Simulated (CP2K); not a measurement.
# BLYP-D3(BJ)/DZVP-MOLOPT-SR-GTH (core potential) run of KF (SMILES [F][K])

Aim: the energy change on altering one bond length of KF at BLYP-D3(BJ)/DZVP-MOLOPT-SR-GTH (core potential), from 2 runs. 

Program for the calculation: CP2K 2026.2.

1 further run of the same task is left out (it didn't finish).

**1. Starting point**

The species is KF (2 atoms), meant as a singlet with charge 0. As SMILES, `[F][K]`. The shape is that of a PBE0-D4/def2-TZVP optimisation.

Bond lengths: F1–K2 2.188 Å.

**2. A single-point energy at BLYP-D3(BJ)/DZVP-MOLOPT-SR-GTH (core potential)**

Contents of molecule.xyz:

```xyz
2

F      0.946100    -0.362400     0.470400
K     -0.916600     0.302200    -0.466300
```

Contents of gas.inp:

```
&GLOBAL
  PROJECT_NAME gas
  RUN_TYPE ENERGY
  PRINT_LEVEL MEDIUM
&END GLOBAL

&FORCE_EVAL
  METHOD QUICKSTEP
  &DFT
    BASIS_SET_FILE_NAME BASIS_MOLOPT
    POTENTIAL_FILE_NAME GTH_POTENTIALS
    CHARGE 0
    MULTIPLICITY 1
    ! Quickstep
    &QS
      METHOD GPW
      EPS_DEFAULT 1.0E-10
    &END QS
    &MGRID
      CUTOFF 400
      REL_CUTOFF 50
      NGRIDS 4
    &END MGRID
    ! no periodic images
    &POISSON
      PERIODIC NONE
      POISSON_SOLVER MULTIPOLE
    &END POISSON
    &SCF
      SCF_GUESS ATOMIC
      EPS_SCF 1.0E-06
      MAX_SCF 30
      &OT ON
        MINIMIZER DIIS
        PRECONDITIONER FULL_SINGLE_INVERSE
      &END OT
      &OUTER_SCF
        EPS_SCF 1.0E-06
        MAX_SCF 5
      &END OUTER_SCF
    &END SCF
    ! exchange and correlation
    &XC
      &XC_FUNCTIONAL BLYP
      &END XC_FUNCTIONAL
      &VDW_POTENTIAL
        POTENTIAL_TYPE PAIR_POTENTIAL
        &PAIR_POTENTIAL
          TYPE DFTD3(BJ)
          PARAMETER_FILE_NAME dftd3.dat
          REFERENCE_FUNCTIONAL BLYP
          R_CUTOFF 15
        &END PAIR_POTENTIAL
      &END VDW_POTENTIAL
    &END XC
    &PRINT
      &MOMENTS
        PERIODIC F
        REFERENCE COM
        MAX_MOMENT 1
      &END MOMENTS
      &MO_CUBES
        NLUMO 3
        NHOMO -1
        WRITE_CUBE F
      &END MO_CUBES
      &HIRSHFELD OFF
      &END HIRSHFELD
    &END PRINT
  &END DFT
  &SUBSYS
    ! box in angstrom
    &CELL
      ABC [angstrom] 11.3 10.1 10.3
      PERIODIC NONE
    &END CELL
    &TOPOLOGY
      COORD_FILE_NAME molecule.xyz
      COORD_FILE_FORMAT XYZ
      &CENTER_COORDINATES
      &END CENTER_COORDINATES
    &END TOPOLOGY
    &KIND F
      BASIS_SET DZVP-MOLOPT-SR-GTH-q7
      POTENTIAL GTH-BLYP-q7
    &END KIND
    &KIND K
      BASIS_SET DZVP-MOLOPT-SR-GTH-q9
      POTENTIAL GTH-BLYP-q9
    &END KIND
  &END SUBSYS
&END FORCE_EVAL
```

Started as:

```console
$ OMP_NUM_THREADS=1 cp2k.psmp -i gas.inp -o gas.out
```

Log:

```text
CP2K| version string:                                       CP2K version 2026.2
[...]
 GLOBAL| Method name                                                        CP2K
[...]
 GLOBAL| Run type                                                         ENERGY
[...]
 DFT| Spin restricted Kohn-Sham (RKS) calculation                            RKS
 DFT| Multiplicity                                                             1
[...]
 DFT| Charge                                                                   0
[...]
 FUNCTIONAL| BECKE88:
 FUNCTIONAL| LYP:
[...]
 QS| Method:                                                                 GPW
[...]
 QS| Density cutoff [a.u.]:                                                200.0
[...]
 QS| Relative density cutoff [a.u.]:                                        25.0
[...]
                             - Atoms:                                          2
[...]
                             - Spherical basis functions:                     27
[...]
 Number of electrons:                                                         16
[...]
     1 OT DIIS     0.80E-01    0.9     0.30530893       -51.2139750649 -5.12E+01
[...]
     9 OT DIIS     0.80E-01    0.9     0.00000067       -52.5005652133 -4.18E-11
  *** SCF run converged in     9 steps ***
[...]
  Overlap energy of the core charge distribution:               0.00000000000000
  Self energy of the core charge distribution:               -121.76428019816537
  Core Hamiltonian energy:                                     31.65756764170394
  Hartree energy:                                              46.64684340232887
  Exchange-correlation energy:                                 -9.03989146510147
  Dispersion energy:                                           -0.00080459402429
  Total energy:                                               -52.50056521325832
[...]
                     Mulliken Population Analysis
 #  Atom  Element  Kind  Atomic population                           Net charge
       1     F        1          7.697573                             -0.697573
       2     K        2          8.302427                              0.697573
 # Total charge                             16.000000                  0.000000
[...]
  Dipole moment [Debye]
    X= -0.6639710E+01 Y=  0.2377972E+01 Z= -0.3357973E+01  Total=      7.8113048
[...]
 HOMO - LUMO gap [eV] :    3.111070
 ENERGY| Total FORCE_EVAL ( QS ) energy [hartree]            -52.500565213258319
[...]
```

Run time: 38 s. Hardware: 1 thread of Arm Neoverse V2, shared host; peak memory 0.88 GiB.

**3. The distorted shape, same level**

Contents of gas.inp:

```
&global
  project_name gas
  run_type ENERGY
  print_level MEDIUM
&end global

&force_eval
  method QS
  &dft
    basis_set_file_name BASIS_MOLOPT
    potential_file_name GTH_POTENTIALS
    charge 0
    multiplicity 1
    &qs
      method GPW
      eps_default 1.0E-10
    &end qs
    &mgrid
      cutoff 400
      rel_cutoff 50
      ngrids 4
    &end mgrid
    &poisson
      periodic NONE
      poisson_solver MULTIPOLE
    &end poisson
    &scf
      scf_guess ATOMIC
      eps_scf 1.0E-06
      max_scf 40
      &ot ON
        minimizer CG
        preconditioner FULL_SINGLE_INVERSE
      &end ot
      &outer_scf
        eps_scf 1.0E-06
        max_scf 10
      &end outer_scf
    &end scf
    &xc
      &xc_functional BLYP
      &end xc_functional
      &vdw_potential
        potential_type PAIR_POTENTIAL
        &pair_potential
          type DFTD3(BJ)
          parameter_file_name dftd3.dat
          reference_functional BLYP
          r_cutoff 15
        &end pair_potential
      &end vdw_potential
    &end xc
    &print
      &moments
        periodic F
        reference COM
        max_moment 1
      &end moments
      &mo_cubes
        nlumo 3
        nhomo -1
        write_cube F
      &end mo_cubes
      &hirshfeld OFF
      &end hirshfeld
    &end print
  &end dft
  &subsys
    &cell
      abc [angstrom] 12.8 10.6 11.1
      periodic NONE
    &end cell
    &coord
      F      2.436278    -0.894086     1.219769
      K     -0.916600     0.302200    -0.466300
    &end coord
    &topology
      &center_coordinates
      &end center_coordinates
    &end topology
    &kind F
      basis_set DZVP-MOLOPT-SR-GTH-q7
      potential GTH-BLYP-q7
    &end kind
    &kind K
      basis_set DZVP-MOLOPT-SR-GTH-q9
      potential GTH-BLYP-q9
    &end kind
  &end subsys
&end force_eval
```

Started as:

```console
$ OMP_NUM_THREADS=1 cp2k.psmp -i gas.inp > gas.out 2>&1
```

Log:

```text
CP2K| version string:                                       CP2K version 2026.2
[...]
 GLOBAL| Method name                                                        CP2K
[...]
 GLOBAL| Run type                                                         ENERGY
[...]
 DFT| Spin restricted Kohn-Sham (RKS) calculation                            RKS
 DFT| Multiplicity                                                             1
[...]
 DFT| Charge                                                                   0
[...]
 FUNCTIONAL| BECKE88:
 FUNCTIONAL| LYP:
[...]
 QS| Method:                                                                 GPW
[...]
 QS| Density cutoff [a.u.]:                                                200.0
[...]
 QS| Relative density cutoff [a.u.]:                                        25.0
[...]
                             - Atoms:                                          2
[...]
                             - Spherical basis functions:                     27
[...]
 Number of electrons:                                                         16
[...]
     1 OT CG       0.80E-01    1.1     0.40642597       -50.8115024649 -5.08E+01
[...]
    25 OT CG       0.73E-01    1.2     0.00000077       -52.4207854114 -1.02E-11
  *** SCF run converged in    25 steps ***
[...]
  Overlap energy of the core charge distribution:               0.00000000000000
  Self energy of the core charge distribution:               -121.76428019816537
  Core Hamiltonian energy:                                     31.39210044755210
  Hartree energy:                                              46.90282104804820
  Exchange-correlation energy:                                 -8.95026075044163
  Dispersion energy:                                           -0.00116595837693
  Total energy:                                               -52.42078541138363
[...]
                     Mulliken Population Analysis
 #  Atom  Element  Kind  Atomic population                           Net charge
       1     F        1          7.690765                             -0.690765
       2     K        2          8.309235                              0.690765
 # Total charge                             16.000000                  0.000000
[...]
  Dipole moment [Debye]
    X= -0.1168356E+02 Y=  0.4242013E+01 Z= -0.6008505E+01  Total=     13.8058829
[...]
 HOMO - LUMO gap [eV] :    0.165837
 ENERGY| Total FORCE_EVAL ( QS ) energy [hartree]            -52.420785411383633
[...]
```

Run time: 2 min. Hardware: 1 thread of Arm Neoverse V2, shared host; peak memory 1.1 GiB.

**4. What came out**

Level: BLYP-D3(BJ)/DZVP-MOLOPT-SR-GTH (core potential).

```
                                                         quantity         value
                                        first shape: total energy  -52.50057 Eh
                                       first shape: dipole moment        7.81 D
                                         first shape: HOMO energy      -4.47 eV
                                         first shape: LUMO energy      -1.36 eV
                                       first shape: HOMO–LUMO gap       3.11 eV
                                   first shape: dispersion energy  -2.11 kJ/mol
                                    distorted shape: total energy  -52.42079 Eh
                                   distorted shape: dipole moment       13.81 D
                                     distorted shape: HOMO energy      -2.92 eV
                                     distorted shape: LUMO energy      -2.75 eV
                                   distorted shape: HOMO–LUMO gap       0.17 eV
                               distorted shape: dispersion energy  -3.06 kJ/mol
energy change with the F1–K2 bond stretched from 2.188 to 3.939 Å      2.171 eV
```

What this shows: With the F1–K2 bond stretched from 2.188 to 3.939 Å the energy rises by 2.17 eV (209 kJ/mol). The first shape isn't relaxed at this level, so the change isn't measured from a minimum.
